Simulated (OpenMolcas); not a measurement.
# CCSD(T)/LANL2DZ (RICD fitting, core potential, electric field 0.005 a.u., field axis x) run of SbNH4O (SMILES [NH2][SbH][OH]), part 2 of 2

OpenMolcas 26.06.

### 3 The distorted shape, same level

The input, test.input:

```
* H4NOSb CCSD(T)
&GATEWAY
Coord
7
angstrom
N       -1.361676       0.656373      -1.074273
Sb      -0.097140       0.312170       1.059970
O        0.963040      -1.181730       0.279690
H       -0.769716       0.362203      -1.842653
H       -2.191526       0.079403      -1.119213
H        1.049750       1.475030       0.551560
H        1.648510      -1.496910       0.864330
Basis=LANL2DZ
Group=NoSym
RICD
aCD
&SEWARD
&FFPT
Dipole
X -0.005
&SCF
PrOrbitals=1 2
&CHCC
Frozen=2
&CHT3
Frozen=2
```

Run with:

```bash
export MOLCAS_MEM=1860
pymolcas test.input > test.log
```

Standard output:

```text
--- Start Module: gateway ---

                                              &GATEWAY

                       available to each process: 1.9 GB of memory, 1 thread

++    Symmetry information:
      ---------------------

                    Character Table for C1

                             E
                    a        1  x, y, xy, Rz, z, xz, Ry, yz, Rx, I
--

++    Basis set information:
      ----------------------

      Basis set label: N.LANL2DZ.........

      Electronic valence basis set:
      ------------------
      Associated Effective Charge   7.000000 au
      Associated Actual Charge      7.000000 au
      Nuclear Model: Point charge

      Shell  nPrim  nBasis  Cartesian Spherical Contaminant
         s       9       3        X
         p       5       2        X

      Basis set label: SB.LANL2DZ....ECP.....

      Electronic valence basis set:
      ------------------
      Associated Effective Charge   5.000000 au
      Associated Actual Charge     51.000000 au
      Nuclear Model: Point charge

      Shell  nPrim  nBasis  Cartesian Spherical Contaminant
         s       3       2        X
         p       3       2        X

      Pseudo Potential specification:
      =======================================

      Number of Core Electrons:  46

      Potential  nTerms
           H       6
         s-H       5
         p-H       5
         d-H       5

      Effective Core Potential specification:
      =======================================

      Basis set label: O.LANL2DZ.........

      Electronic valence basis set:
      ------------------
      Associated Effective Charge   8.000000 au
      Associated Actual Charge      8.000000 au
      Nuclear Model: Point charge

      Shell  nPrim  nBasis  Cartesian Spherical Contaminant
         s       9       3        X
         p       5       2        X

      Basis set label: H.LANL2DZ.........

      Electronic valence basis set:
      ------------------
      Associated Effective Charge   1.000000 au
      Associated Actual Charge      1.000000 au
      Nuclear Model: Point charge

      Shell  nPrim  nBasis  Cartesian Spherical Contaminant
         s       4       2        X
--

++    Molecular structure info:
      -------------------------

                    ************************************************
                    **** Cartesian Coordinates / bohr, angstrom ****
                    ************************************************

     Center  Label                x              y              z                     x              y              z
        1      N1              -2.573195       1.240365      -2.030082             -1.361676       0.656373      -1.074273
        2      SB2             -0.183568       0.589916       2.003053             -0.097140       0.312170       1.059970
        3      O3               1.819882      -2.233146       0.528538              0.963040      -1.181730       0.279690
        4      H4              -1.454552       0.684464      -3.482110             -0.769716       0.362203      -1.842653
        5      H5              -4.141384       0.150050      -2.115006             -2.191526       0.079403      -1.119213
        6      H6               1.983740       2.787403       1.042297              1.049750       1.475030       0.551560
        7      H7               3.115232      -2.828750       1.633347              1.648510      -1.496910       0.864330

                    ***************************************
                    *    InterNuclear Distances / bohr    *
                    ***************************************

               1 N1            2 SB2           3 O3            4 H4            5 H5            6 H6
    1 N1       0.000000
    2 SB2      4.732819        0.000000
    3 O3       6.157186        3.762670        0.000000
    4 H4       1.915404        5.631283        5.943035        0.000000
    5 H5       1.911862        5.728543        6.942956        3.061639        0.000000
    6 H6       5.709509        3.232526        5.049427        6.059246        7.378437        0.000000
    7 H7       7.895354        4.765086        1.803685        7.706718        8.693784        5.759408

               7 H7
    7 H7       0.000000

                    *******************************************
                    *    InterNuclear Distances / angstrom    *
                    *******************************************

               1 N1            2 SB2           3 O3            4 H4            5 H5            6 H6
    1 N1       0.000000
    2 SB2      2.504500        0.000000
    3 O3       3.258242        1.991119        0.000000
    4 H4       1.013588        2.979947        3.144918        0.000000
    5 H5       1.011714        3.031414        3.674054        1.620150        0.000000
    6 H6       3.021342        1.710579        2.672041        3.206415        3.904501        0.000000
    7 H7       4.178041        2.521575        0.954469        4.078220        4.600552        3.047748

               7 H7
    7 H7       0.000000

                    **************************************
                    *    Valence Bond Angles / degree    *
                    **************************************
                          Atom centers                 Phi
                      4 H4       1 N1       5 H5       106.25
--

            Nuclear Potential Energy             50.46999826 au

--- Stop Module: gateway /rc=_RC_ALL_IS_WELL_ ---

--- Start Module: seward ---

                                              &SEWARD

                       available to each process: 1.9 GB of memory, 1 thread

[... 45 lines left out ...]
      Nuclear repulsion energy =   50.46999826
[... 31 lines left out ...]
      Nuclear repulsion energy =   50.47139831
[... 43 lines left out ...]
++ Convergence information
                                   SCF        iterations: Energy and convergence statistics
[... 17 lines left out ...]
       Convergence after  13 Iterations
[... 3 lines left out ...]
 *                                             SCF/KS-DFT Program, Final results                                             *
 *                                                       Final Results                                                       *
[... 42 lines left out ...]
    7   -0.6102    2.0000          4 N1     2px    ( 0.461),     8 N1     2pz    (-0.231),    27 H4     1s     ( 0.240),    29 H5     1s     (-0.244),

    8   -0.5156    2.0000         21 O3     2px    ( 0.361),    23 O3     2py    ( 0.243),    25 O3     2pz    (-0.424),    26 O3     *pz    (-0.249),
[... 29 lines of this table left out ...]
   21    0.4799    0.0000         12 SB2    5px    (-0.903),    13 SB2    *px    ( 0.803),    14 SB2    5py    ( 1.119),    15 SB2    *py    (-1.059),

--

++    Molecular charges:
      ------------------

      Mulliken charges per centre and basis function type
      ---------------------------------------------------

                N1      SB2     O3      H4      H5      H6      H7
      1s       1.9998  0.0000  2.0001  0.5026  0.5132  0.4577  0.4839
      2s       0.8215  0.0000  0.9050  0.0000  0.0000  0.0000  0.0000
      2px      0.8985  0.0000  1.1209  0.0000  0.0000  0.0000  0.0000
[... 12 lines of this table left out ...]
      N-E     -1.0116  1.1058 -0.9663  0.3219  0.2764 -0.1381  0.4119

      Total electronic charge=   24.000000

      Total            charge=   -0.000000
--

++    Molecular properties:
      ---------------------

      Charge (e):
                      =   -0.0000
      Dipole Moment (debye):
      Origin of the operator (angstrom)=   -0.1012    0.1837    0.7489
                   X=  1.5607E+00               Y= -6.5651E-01               Z=  3.9256E+00           Total=  4.2752E+00
      Quadrupole Moment (debye*angstrom):
      Origin of the operator (angstrom)=   -0.1012    0.1837    0.7489
                  XX= -2.9256E+01              XY=  2.5867E+00              XZ=  1.9354E+00              YY= -3.4810E+01
                  YZ=  1.3928E+00              ZZ= -3.2186E+01
      In traceless form (debye*angstrom)
                  XX=  4.2424E+00              XY=  3.8800E+00              XZ=  2.9030E+00              YY= -4.0891E+00
                  YZ=  2.0892E+00              ZZ= -1.5329E-01
--

--- Stop Module: scf /rc=_RC_ALL_IS_WELL_ ---

--- Start Module: chcc ---

                                               &CHCC

                       available to each process: 1.9 GB of memory, 1 thread

  Serial run
 Number of Cholesky vectors       112 on node (host)
 Max Size              :     232497285 in r*8 Words,   1773.8 Mb,  1.7 Gb

 None of OnTheFly/PreCalculate
 algorithm was selected. Using
 default: PreCalculate (1)

     Cholesky Based Closed-Shell CCSD code

 ---------------------------------------------------
 Frozen Orbitals                   :         2
 Occupied Orbitals                 :        10
 Virtual Orbitals                  :        22
 Total number of Cholesky Vectors  :       112
 ---------------------------------------------------
 Large Virtual Segmentation        :  auto
 Small Vectors Segmentation        :  auto
 Cholesky Vectors Segmentation     :       112
 ---------------------------------------------------
 Generate Scratch Files?                :  Yes
 Precalculate (1) / On-the-Fly (0) Alg. :    1
 3 and 4-ext. MO integrals distribute?  :    1
 Parallel Join of varios MO integrals   :    2
 ---------------------------------------------------
 Convergence Threshold             :  1.00E-06
 Maximum number of Iterations      :        40
 ---------------------------------------------------
 Lun Number for Aux. Matrixes      :        13
 BLAS/FTN Matrix Handling          :         1
 Start from RstFil ?               :        No
 Print level                       :         1
 ---------------------------------------------------

 ===============================
 Autogenerating segmentation
 Nprocs:        1

 Final segmentation (Large/Small/Cholesky):    2   1     112
 ===============================

 Real Allocated Memory :        188263 in r*8 Words,      1.4 Mb,  1.4 Gb

 E2 MP2    : -0.295518871557
 E2 ss     : -0.067355972624
 E2 os     : -0.228162898933

  V4 ints compressing factor:    5.3628808864265931
  Generation of integrals (Reord_chcc) done

 ------------------------
 Starting CCSD iterations
 ------------------------

                   CCSD Energy      Difference

 Iteration :   1 -0.299546595918
 Iteration :   2 -0.311872567649  0.012325971731
 Iteration :   3 -0.314220537381  0.002347969732
 Iteration :   4 -0.316131909965  0.001911372584
[... 13 lines of this table left out ...]
 Iteration :  18 -0.317568241513  0.000000944991

  Final CCSD energy decomposition
 E1 CCSD energy :  0.000000000000
 E2 CCSD energy : -0.317568241513
 E2 CCSD ss     : -0.051671726430
 E2 CCSD os     : -0.265896515083

--- Stop Module: chcc /rc=_RC_ALL_IS_WELL_ ---
--- Module chcc spent 1 second ---

--- Start Module: cht3 ---

                                               &CHT3

                       available to each process: 1.9 GB of memory, 1 thread

     Cholesky Based Closed-Shell (T) code

 --------------------------------------------------
 Frozen Orbitals                   :         2
 Occupied Orbitals                 :        10
 Virtual Orbitals                  :        22
 Total number of Cholesky Vectors  :       112
 --------------------------------------------------
 Large Virtual Segmentation        :         2
 --------------------------------------------------
 Generate Triples Scratch Files?        :   Yes
 Stop after Scratch Files generation?   :   No
 --------------------------------------------------
 Calculating full loop A
 Calculating full loop B
 --------------------------------------------------
 Lun Number for Aux. Matrixes      :        13
 Print level                       :         1
 --------------------------------------------------

 Memory available for (T) calc =     232496921 in r*8 Words   1773.8 Mb  1.7 Gb
 Serial run

  Starting triply with blocked virtuals algorithm

  Virtual orbitals will be treated in blocks of:   22

Number of steps in loopa :      1
Number of steps in loopb :      1

 Creating KMAT, LMAT Scratch Integral Files-----------------------------

 FN,LU=KMATBA                   98
 Create of Integrals done-------------------------------------------------

 # of tasks to be parallelized in t3loop a =                     1
Tsk, nga, ngb, ngc, inc =     1   1   1   1 -.0001948858831689175 0.0000564557926294335      0.0 CPU [s]      0.0 Wall [s]
 t3loopa finished

 Spin case AAA done:  0.0000E+00 CPU [s]  1.0000E-02 Wall [s]

 # of tasks to be parallelized in t3loopb =                     1
Tsk, nga, ngb, ngc, inc =     1   1   1   1 -.0069999700481435164 0.0010594474024822021      0.1 CPU [s]      0.1 Wall [s]
 t3loopb finished

 Spin case AAB done:  1.0000E-01 CPU [s]  1.0000E-01 Wall [s]

 T2-W-T3 contribution from current amplitudes  -7.1948559313E-03

 5th order noniterative E[5] ST correction   1.0594474025E-03

 *************************************************

 Final Results :

   (T)     corr. = -0.006135408529
   CCSD(T) corr. = -0.323703650042

 *************************************************

 sorting cpu & wall        0.001        0.001 (min);   cpu/wall= 1.000
 aaa     cpu & wall        0.000        0.000 (min);   cpu/wall= 0.000
 aab     cpu & wall        0.002        0.002 (min);   cpu/wall= 1.000
 total   cpu & wall        0.002        0.002 (min);   cpu/wall= 0.929
--- Stop Module: cht3 /rc=_RC_ALL_IS_WELL_ ---

.##################.
.# Happy landing! #.
.##################.

    Timing: Wall=2.93 User=2.38 System=0.52
```

Run time: 3.3 s. Hardware: 1 thread of Arm Neoverse V1, shared host; peak memory 0.25 GiB.

### 4 Summary of results

The summary covers parts 1 to 2.

At CCSD(T)/LANL2DZ (RICD fitting, core potential, electric field 0.005 a.u., field axis x), 2 core orbitals frozen:

| quantity | value |
| --- | --- |
| first shape: total energy | -137.14995 Eh |
| first shape: dipole moment (mean-field density) | 2.89 D |
| first shape: HOMO–LUMO gap (Hartree–Fock orbitals) | 12.06 eV |
| first shape: correlation energy (2 core orbitals frozen) | -309.9 mEh |
| first shape: (T) correction | -5.08 mEh |
| distorted shape: total energy | -137.11827 Eh |
| distorted shape: dipole moment (mean-field density) | 4.28 D |
| distorted shape: HOMO–LUMO gap (Hartree–Fock orbitals) | 10.58 eV |
| distorted shape: correlation energy (2 core orbitals frozen) | -323.7 mEh |
| distorted shape: (T) correction | -6.14 mEh |
| energy change with the N1–Sb2 bond stretched from 2.004 to 2.504 Å | 0.862 eV |

In words: With the N1–Sb2 bond stretched from 2.004 to 2.504 Å the energy rises by 0.86 eV (19.9 kcal/mol). The first shape isn't relaxed at this level, so the change isn't measured from a minimum. Mulliken charges (first shape) of the mean-field density run from -1.11 on N1 to +1.16 on Sb2; they depend strongly on the basis. The triples (first shape) make up 1.6 % of the correlation energy. Mulliken charges (distorted shape) of the mean-field density run from -1.01 on N1 to +1.11 on Sb2; they depend strongly on the basis. The triples (distorted shape) make up 1.9 % of the correlation energy.
